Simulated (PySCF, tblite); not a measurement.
# C₆H₁₀BrFSi: geometry, infrared bands and NMR shifts

Wanted: the infrared bands and NMR shifts of C₆H₁₀BrFSi (`C=C(C)[Si@](F)(Br)C1CC1`), by calculation.

Computed with tblite 0.8.0 and PySCF 2.14.0, with density-fitted response routines of our own, on a single molecule in the gas phase. Atoms count from 0, in the outputs and in this text.

## Step 1: The starting structure

19 atoms, charge 0, multiplicity 1; geometry from: force field or distance geometry start.

Bonds of the start (Å): C0–C1 1.32, C1–C2 1.48, C1–Si3 1.83, Si3–F4 1.67, Si3–Br5 2.26, Si3–C6 1.86, C6–C7 1.52, C7–C8 1.49, C8–C6 1.53, C0–H9 1.08, C0–H10 1.10, C2–H11 1.12, C2–H12 1.10, C2–H13 1.11, C6–H14 1.12, C7–H15 1.11, C7–H16 1.12, C8–H17 1.10, C8–H18 1.11.

## Step 2: Relaxing the molecule with GFN2-xTB

The job: settings as JSON, then the geometry in Å.

```
{"job": {"kind": "relax", "xc": "GFN2-xTB", "basis": "xTB"}, "charge": 0, "multiplicity": 1}
C     -2.295500    -0.109900     0.568300
C     -1.533800     0.241900    -0.454300
C     -2.176800     0.820700    -1.650700
Si     0.285400     0.051100    -0.472200
F      1.025800     1.293300    -1.316800
Br     0.750800    -1.914700    -1.487300
C      1.059300    -0.026600     1.220600
C      2.070700    -1.147600     1.379300
C      2.553000     0.258400     1.344900
H     -1.951800    -0.541300     1.499800
H     -3.378100     0.045500     0.484500
H     -3.245700     0.478400    -1.700500
H     -1.604100     0.540600    -2.541300
H     -2.172500     1.929900    -1.542100
H      0.484200     0.301500     2.121100
H      1.971600    -1.699200     2.342900
H      2.229700    -1.816200     0.494600
H      2.985700     0.664400     0.415800
H      2.932300     0.639100     2.316300
```

Run with:

```bash
$ OMP_NUM_THREADS=1 python probes_run.py task.json out
```

The driver reads the jobs from task.json and runs them one after another.

Log:

```text
step      E/eV     max force
  0    -775.89774    1.448
  1    -776.08158    0.792
  2    -776.16814    0.672
  3    -776.20682    0.610
  4    -776.26217    0.507
  5    -776.29167    0.452
  6    -776.33279    0.535
  7    -776.35691    0.416
  8    -776.37359    0.259
  9    -776.38407    0.229
 10    -776.39282    0.192
 11    -776.39902    0.178
 12    -776.40423    0.185
 13    -776.40884    0.162
 14    -776.41220    0.123
 15    -776.41455    0.100
 16    -776.41659    0.101
 17    -776.41865    0.106
 18    -776.42047    0.095
 19    -776.42178    0.076
 20    -776.42280    0.075
 21    -776.42395    0.090
 22    -776.42530    0.091
 23    -776.42653    0.087
 24    -776.42747    0.076
 25    -776.42830    0.073
 26    -776.42916    0.061
 27    -776.42996    0.062
 28    -776.43055    0.065
 29    -776.43106    0.065
 30    -776.43177    0.064
 31    -776.43288    0.082
 32    -776.43431    0.094
 33    -776.43569    0.070
 34    -776.43669    0.065
 35    -776.43745    0.069
 36    -776.43821    0.072
 37    -776.43894    0.068
 38    -776.43952    0.053
 39    -776.44000    0.051
 40    -776.44047    0.053
 41    -776.44098    0.056
 42    -776.44153    0.066
 43    -776.44214    0.066
 44    -776.44290    0.074
 45    -776.44392    0.077
 46    -776.44514    0.096
 47    -776.44641    0.093
 48    -776.44768    0.072
 49    -776.44872    0.065
 50    -776.44890    0.143
 51    -776.44976    0.057
 52    -776.45014    0.041
 53    -776.45099    0.044
 54    -776.45167    0.067
 55    -776.45263    0.086
 56    -776.45360    0.072
 57    -776.45418    0.046
 58    -776.45451    0.054
 59    -776.45488    0.054
 60    -776.45538    0.070
 61    -776.45606    0.056
 62    -776.45637    0.042
 63    -776.45669    0.039
 64    -776.45698    0.053
 65    -776.45726    0.053
 66    -776.45744    0.035
 67    -776.45753    0.020
 68    -776.45760    0.021
 69    -776.45767    0.027
 70    -776.45776    0.027
 71    -776.45783    0.019
 72    -776.45788    0.016
 73    -776.45792    0.015
 74    -776.45797    0.017
 75    -776.45804    0.021
 76    -776.45810    0.020
 77    -776.45816    0.020
 78    -776.45825    0.022
 79    -776.45837    0.026
 80    -776.45851    0.027
 81    -776.45862    0.023
 82    -776.45871    0.021
 83    -776.45878    0.019
 84    -776.45887    0.023
 85    -776.45898    0.023
 86    -776.45907    0.024
 87    -776.45917    0.024
 88    -776.45932    0.034
 89    -776.45957    0.042
 90    -776.45989    0.045
 91    -776.46018    0.045
 92    -776.46043    0.047
 93    -776.46067    0.044
 94    -776.46107    0.052
 95    -776.46164    0.065
 96    -776.46218    0.049
 97    -776.46253    0.048
 98    -776.46281    0.051
 99    -776.46319    0.057
100    -776.46377    0.074
101    -776.46443    0.077
102    -776.46426    0.135
103    -776.46516    0.040
104    -776.46534    0.036
105    -776.46576    0.032
106    -776.46591    0.030
107    -776.46617    0.029
108    -776.46630    0.027
109    -776.46651    0.031
110    -776.46686    0.038
111    -776.46744    0.065
112    -776.46821    0.101
113    -776.46900    0.114
114    -776.47076    0.083
115    -776.47196    0.123
116    -776.47317    0.110
117    -776.47493    0.087
118    -776.47641    0.082
119    -776.47755    0.064
120    -776.47832    0.077
121    -776.47883    0.067
122    -776.47957    0.062
123    -776.48081    0.091
124    -776.48155    0.087
125    -776.48233    0.060
126    -776.48308    0.059
127    -776.48352    0.058
128    -776.48398    0.067
129    -776.48441    0.057
130    -776.48481    0.054
131    -776.48517    0.043
132    -776.48552    0.046
133    -776.48591    0.048
134    -776.48640    0.058
135    -776.48690    0.050
136    -776.48732    0.040
137    -776.48760    0.043
138    -776.48781    0.034
139    -776.48795    0.032
140    -776.48808    0.022
141    -776.48819    0.023
142    -776.48828    0.021
143    -776.48834    0.021
144    -776.48840    0.018
145    -776.48846    0.022
146    -776.48853    0.025
147    -776.48858    0.019
148    -776.48863    0.017
149    -776.48867    0.014
150    -776.48871    0.017
151    -776.48875    0.014
152    -776.48879    0.011
153    -776.48883    0.014
154    -776.48886    0.014
155    -776.48890    0.011
156    -776.48893    0.011
157    -776.48896    0.009
```

Along the way: (not every step is listed)

| step | energy from step 0 (eV) | largest force (eV/Å) |
| --- | --- | --- |
| 0 | 0.0000 | 1.4476 |
| 1 | -0.1838 | 0.7921 |
| 2 | -0.2704 | 0.6718 |
| 3 | -0.3091 | 0.6100 |
| 4 | -0.3644 | 0.5067 |
| 5 | -0.3939 | 0.4517 |
| 6 | -0.4351 | 0.5351 |
| 7 | -0.4592 | 0.4157 |
| 8 | -0.4759 | 0.2586 |
| 22 | -0.5276 | 0.0914 |
| 36 | -0.5405 | 0.0719 |
| 50 | -0.5512 | 0.1426 |
| 64 | -0.5592 | 0.0532 |
| 78 | -0.5605 | 0.0220 |
| 92 | -0.5627 | 0.0469 |
| 106 | -0.5682 | 0.0296 |
| 120 | -0.5806 | 0.0771 |
| 134 | -0.5887 | 0.0576 |
| 148 | -0.5909 | 0.0172 |
| 152 | -0.5910 | 0.0112 |
| 153 | -0.5911 | 0.0140 |
| 154 | -0.5911 | 0.0141 |
| 155 | -0.5912 | 0.0114 |
| 156 | -0.5912 | 0.0106 |
| 157 | -0.5912 | 0.0094 |

Close pairs (by a distance rule), those that changed most:

| bond | before (Å) | after (Å) | change (Å) |
| --- | --- | --- | --- |
| Si3–F4 | 1.675 | 1.617 | -0.058 |
| C1–Si3 | 1.829 | 1.881 | +0.051 |
| Si3–Br5 | 2.261 | 2.217 | -0.043 |
| C7–H16 | 1.120 | 1.081 | -0.040 |
| C2–H11 | 1.123 | 1.087 | -0.036 |
| C7–H15 | 1.115 | 1.080 | -0.035 |
| C6–H14 | 1.118 | 1.084 | -0.034 |
| C8–H18 | 1.110 | 1.079 | -0.031 |

The end geometry stands in the next job.

## Step 3: Infrared spectrum with GFN2-xTB

The job: settings as JSON, then the geometry in Å.

```
{"job": {"kind": "ir", "xc": "GFN2-xTB", "basis": "xTB"}, "charge": 0, "multiplicity": 1}
C     -2.130543    -0.333432     0.583528
C     -1.511874     0.222760    -0.450248
C     -2.248906     0.639741    -1.686004
Si     0.345994     0.514461    -0.456644
F      0.611663     2.020925    -0.980519
Br     1.292436    -0.744460    -2.017479
C      1.226116     0.275399     1.175122
C      1.585642    -1.107302     1.650463
C      2.663213    -0.169822     1.226921
H     -1.602796    -0.645042     1.469409
H     -3.196945    -0.497972     0.583065
H     -3.318074     0.471479    -1.580208
H     -1.889544     0.074115    -2.546118
H     -2.074435     1.695367    -1.891152
H      0.927629     0.971989     1.950108
H      1.473171    -1.328344     2.701401
H      1.362051    -1.947092     1.008286
H      3.178911    -0.371619     0.299415
H      3.296486     0.268100     1.983519
```

Log:

```text
mode    cm-1     km/mol
  1      23.9      0.32
  2      34.5      0.13
  3      79.7      2.03
  4      93.3      1.28
  5     102.3      2.34
  6     151.0      0.55
  7     161.3     18.64
  8     170.0     21.14
  9     253.8      4.35
 10     287.2      8.75
 11     328.7      4.31
 12     352.8     23.98
 13     401.5     16.18
 14     449.4     58.61
 15     644.1     91.60
 16     683.6     14.64
 17     725.4     95.49
 18     803.2    192.96
 19     809.5     24.20
 20     853.9     17.29
 21     918.1     26.67
 22     959.2      0.95
 23     967.1     14.17
 24    1003.8     45.41
 25    1016.5     23.67
 26    1032.3     17.51
 27    1042.7      1.39
 28    1077.5      0.66
 29    1080.8      0.03
 30    1103.5      0.21
 31    1156.5      0.31
 32    1224.5      7.87
 33    1243.8      8.33
 34    1350.8     32.67
 35    1402.7      6.71
 36    1421.8      1.43
 37    1451.6      2.21
 38    1477.5      8.17
 39    1483.4      5.21
 40    1492.0      1.15
 41    1684.0      6.17
 42    2997.5     22.71
 43    3015.2     16.37
 44    3031.6     26.02
 45    3033.9     28.71
 46    3081.2     15.34
 47    3084.1     20.20
 48    3084.7     17.66
 49    3088.8     23.00
 50    3103.8     72.31
 51    3114.4     32.12
```

The strongest bands and the atoms that carry them (share of the mass-weighted mode):

| cm⁻¹ | km/mol | atoms |
| --- | --- | --- |
| 449 | 58.6 | Si3 36 %, C1 22 % |
| 644 | 91.6 | Si3 28 %, C6 13 %, C1 13 % |
| 725 | 95.5 | Si3 44 %, C6 14 % |
| 803 | 193.0 | F4 48 %, Si3 42 % |
| 1004 | 45.4 | C6 30 %, C8 23 %, C7 23 % |
| 1351 | 32.7 | C6 41 % |
| 3104 | 72.3 | H18 41 %, H15 22 %, H17 17 % |
| 3114 | 32.1 | H9 76 %, H10 15 % |

## Step 4: NMR shieldings: PBE0/pcSseg-1

The job, as its differences from that of step 3:

```diff
@@ -1,2 +1,2 @@
-{"job": {"kind": "ir", "xc": "GFN2-xTB", "basis": "xTB"}, "charge": 0, "multiplicity": 1}
+{"job": {"kind": "nmr", "xc": "PBE0", "basis": "pcSseg-1"}, "charge": 0, "multiplicity": 1}
 C     -2.130543    -0.333432     0.583528
```

With the program's defaults for keys left out, this is: GIAO PBE0/pcSseg-1 NMR shielding, non-relativistic, gas phase.

Log:

```text
coarse grid: 74848 points
cycle   1  E = -3197.0160982998  dE = -1.140e-01  |g| = 9.338e-01  |ddm| = 4.067e+00
cycle   2  E = -3196.9626017595  dE =  5.350e-02  |g| = 9.656e-01  |ddm| = 1.208e+00
cycle   3  E = -3197.1035385735  dE = -1.409e-01  |g| = 2.271e-01  |ddm| = 8.452e-01
cycle   4  E = -3197.1103385475  dE = -6.800e-03  |g| = 5.746e-02  |ddm| = 1.752e-01
cycle   5  E = -3197.1109536964  dE = -6.151e-04  |g| = 1.359e-02  |ddm| = 5.419e-02
cycle   6  E = -3197.1109931371  dE = -3.944e-05  |g| = 4.521e-03  |ddm| = 1.432e-02
cycle   7  E = -3197.1109980231  dE = -4.886e-06  |g| = 1.346e-03  |ddm| = 4.820e-03
final grid: 157576 points
cycle   8  E = -3197.1109354167  dE =  7.411e-07  |g| = 2.204e-03  |ddm| = 3.572e-03
cycle   9  E = -3197.1109328016  dE =  2.615e-06  |g| = 3.863e-03  |ddm| = 5.072e-03
cycle  10  E = -3197.1109366575  dE = -3.856e-06  |g| = 2.177e-04  |ddm| = 3.232e-03
cycle  11  E = -3197.1109366690  dE = -1.151e-08  |g| = 2.775e-05  |ddm| = 2.008e-04
cycle  12  E = -3197.1109366691  dE = -1.078e-10  |g| = 7.268e-06  |ddm| = 2.382e-05
converged SCF energy = -3197.1109366691

GIAO shielding tensors (ppm)
atom      isotropic    diamagn.    paramagn.     s11        s22        s33       span
  0 C       51.218     254.932    -203.713    -61.844     63.990    151.509    213.352
  1 C       33.978     266.933    -232.954    -75.672     13.030    164.577    240.248
  2 C      162.343     244.691     -82.348    148.707    151.809    186.513     37.806
  3 Si     321.810     879.798    -557.988    292.405    307.850    365.174     72.768
  4 F      319.653     469.955    -150.302    279.678    314.090    365.192     85.515
  5 Br    2636.427    3127.985    -491.558   2286.664   2716.797   2905.819    619.155
  6 C      188.300     255.714     -67.414    154.454    178.552    231.893     77.440
  7 C      184.536     251.394     -66.858    156.455    179.574    217.579     61.125
  8 C      184.265     255.349     -71.084    154.494    178.814    219.487     64.993
  9 H       25.837      34.701      -8.864     22.979     23.746     30.786      7.807
 10 H       25.600      31.279      -5.679     23.035     24.603     29.163      6.128
 11 H       29.868      28.467       1.401     25.755     28.020     35.830     10.075
 12 H       29.349      28.449       0.900     23.746     30.743     33.559      9.813
 13 H       29.395      27.953       1.441     24.630     28.895     34.658     10.028
 14 H       31.663      32.892      -1.228     24.373     27.778     42.839     18.466
 15 H       31.069      30.477       0.592     25.133     25.722     42.351     17.219
 16 H       31.335      32.215      -0.880     24.487     30.814     38.704     14.217
 17 H       30.815      31.761      -0.947     22.783     30.803     38.859     16.076
 18 H       30.958      30.101       0.857     24.405     26.008     42.460     18.056
```

Run time: 1.7 min. Hardware: 1 thread of Arm Neoverse N1, shared host; peak memory 1.1 GiB.

Shifts follow as δ = σ(reference) − σ, with reference shieldings (ppm) from runs at the same level and on the same kind of geometry: 1H TMS 31.72, 13C TMS 186.9, 29Si TMS 349.2, 19F CFCl3 170.9, 79Br HBr 2622. The references are single molecules in the gas phase, so shifts against H2O, NH3, PH3, H3PO4 or CFCl3 are not on the usual liquid scales and can be off by tens of ppm. Atoms listed in one row are averaged.

| atoms | environment | σ (ppm) | δ (ppm) | δ scaled to CDCl3 |
| --- | --- | --- | --- | --- |
| C1 | fully substituted alkene carbon | 34.0 | 152.9 | 147.4 |
| C0 | terminal =CH2 carbon | 51.2 | 135.7 | 130.5 |
| C2 | allylic methyl carbon | 162.3 | 24.6 | 22.1 |
| C8 | three-membered-ring carbon | 184.3 | 2.7 | 0.7 |
| C7 | three-membered-ring carbon | 184.5 | 2.4 | 0.4 |
| C6 | three-membered-ring carbon | 188.3 | -1.4 | -3.3 |
| H10 | hydrogen on a terminal =CH2 carbon | 25.60 | 6.12 | 5.87 |
| H9 | hydrogen on a terminal =CH2 carbon | 25.84 | 5.88 | 5.65 |
| H11, H12, H13 | hydrogen on an allylic methyl carbon | 29.54 | 2.18 | 2.16 |
| H17 | hydrogen on a three-membered-ring carbon | 30.81 | 0.90 | 0.96 |
| H18 | hydrogen on a three-membered-ring carbon | 30.96 | 0.76 | 0.82 |
| H15 | hydrogen on a three-membered-ring carbon | 31.07 | 0.65 | 0.72 |
| H16 | hydrogen on a three-membered-ring carbon | 31.34 | 0.38 | 0.47 |
| H14 | hydrogen on a three-membered-ring carbon | 31.66 | 0.05 | 0.16 |
| Si3 | silicon bonded to 2 C, Br, F | 321.8 | 27.3 | – |
| F4 | fluorine bonded to Si | 319.7 | -148.7 | – |
| Br5 | bromine bonded to Si | 2636 | -14 | – |

The scaled column applies a straight-line fit of computed shieldings to shifts measured in CDCl3, with any fitted terms for Cl, Br or S neighbours, and one for carbons that bear F (root-mean-square error 0.16 ppm for H, 1.9 ppm for C).

The run also stored atomic charges by several schemes (e):

| atoms | Mulliken | IAO | Hirshfeld | ESP fit |
| --- | --- | --- | --- | --- |
| C0 | -0.07 | -0.29 | -0.09 | -0.45 |
| C1 | -0.64 | -0.27 | -0.09 | 0.18 |
| C2 | -0.19 | -0.42 | -0.12 | -0.47 |
| Si3 | 1.36 | 1.25 | 0.43 | 0.19 |
| F4 | -0.40 | -0.53 | -0.20 | -0.20 |
| Br5 | -0.39 | -0.27 | -0.09 | -0.09 |
| C6 | -0.59 | -0.45 | -0.14 | -0.10 |
| C7 | -0.22 | -0.28 | -0.09 | -0.30 |
| C8 | -0.19 | -0.27 | -0.08 | -0.27 |

Mayer bond orders: C0–C1 1.97, C1–C2 1.05, C1–Si3 0.84, Si3–F4 0.97, Si3–Br5 0.89, Si3–C6 0.87, C6–C7 0.95, C7–C8 0.98, C8–C6 0.96.

Ring of atoms C6, C7, C8: NICS(0) -45.3, NICS(1) -9.2, NICS(1)zz -27.0 ppm (means of both faces).

In rings of three or four atoms NICS is ruled by the nearby σ bonds, so it says little on aromaticity.

## Step 5: What came out

| quantity | value |
| --- | --- |
| strongest single infrared mode (GFN2-xTB) | 803 cm⁻¹, 193 km/mol |
| zero-point energy (GFN2-xTB) | 91.0 kcal/mol |
| 13C shifts against TMS (PBE0/pcSseg-1) | 152.9, 135.7, 24.6, 2.7, 2.4, -1.4 ppm |
| 1H shifts against TMS (PBE0/pcSseg-1, means over atoms taken as alike) | 6.12, 5.88, 2.18, 0.90, 0.76, 0.65, 0.38, 0.05 ppm |
| 29Si shifts against TMS (PBE0/pcSseg-1) | 27.3 ppm |
| 19F shifts against CFCl3 (PBE0/pcSseg-1) | -148.7 ppm |
| 79Br shifts against HBr (PBE0/pcSseg-1) | -14 ppm |

**Reading.** Relaxing lowered the energy by 0.591 eV in 157 steps; the close pair that moved most is Si3–F4, from 1.675 to 1.617 Å. No mode is imaginary among the 51: a minimum at this level. The strongest single mode, at 803 cm⁻¹, moves mainly F4 and Si3. Unscaled tight-binding wavenumbers are off by several per cent, some by more. Its intensities can rank the bands wrongly. C1 (fully substituted alkene carbon) lies farthest downfield among carbon, at 152.9 ppm; as expected for a trigonal carbon in a double bond. At PBE0/pcSseg-1: Shielding is most anisotropic at Br5 (span 619 ppm, paramagnetic term -492 ppm). Spin-orbit coupling is left out, which matters for shieldings and couplings at and beside the heavy atoms.
